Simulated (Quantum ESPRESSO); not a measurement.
# HfGe: zone-centre phonons under several settings

```xyz
2
Lattice="3.9335 0.0000 0.0000 -1.9668 3.4065 0.0000 0.0000 0.0000 3.5096" Properties=species:S:1:pos:R:3 pbc="T T T"
Hf    0.0000    0.0000    1.7548
Ge    0.0000    2.2710    1.7548
```

The cell was built by a generator and needn't be a form met in nature.

All runs used Quantum ESPRESSO 7.5; k mesh 7 × 7 × 7; given cell, atoms relaxed; no spin polarisation; occupations cold, width 0.2 eV.

```csv
level,potentials,cutoff (eV),pressure (GPa),lowest optical mode without the field (cm⁻¹),highest optical mode without the field (cm⁻¹)
PBE,GBRV 1.5 PBE,612,37.6,276i,402
PBE,SPMS 1.0 PBE,952,37.3,276i,396
PBE,JTH 2.0 PBE,735,37.3,275i,397
PBE,PseudoDojo 0.4.1 SR PBE standard,1061,37.8,276i,400
PBE,SSSP 1.3 efficiency PBE,816,37.8,276i,401
PBE,SG15 PBE 1.2,952,37.4,274i,395
PBE,unnamed-code NC SR PBE,1143,?,?,?
```

Question: What stands in the row left open?

Answer: Pressure 37.5 GPa; lowest optical mode without the field 276i cm⁻¹; highest optical mode without the field 401 cm⁻¹.

Values marked i are imaginary: the cell is unstable against those modes at that level, or the meshes are too thin.

Caveats: the mesh is thin for the phonons of a metal; some modes are imaginary; the cell is more than 3 GPa from zero pressure, which shifts response properties; the pressure on the cell as given is tens of GPa; before the sum rule the acoustic modes lie tens of cm⁻¹ from zero, a sign that the density grid also shifts the optical modes (some runs).

For the row left open. Caveat: the mesh is thin for the phonons of a metal; some modes are imaginary; the cell is more than 3 GPa from zero pressure, which shifts response properties; the pressure on the cell as given is tens of GPa.

The runs don't all hold the same shells in valence.

Timing: 7 timed runs behind this (PBE phonon) took 6 to 18 min of wall time each (median 8 min), on 4 MPI ranks of Intel Xeon at 2.5 GHz (Skylake/Cascade Lake). The hosts were shared with other jobs, which can slow a run.
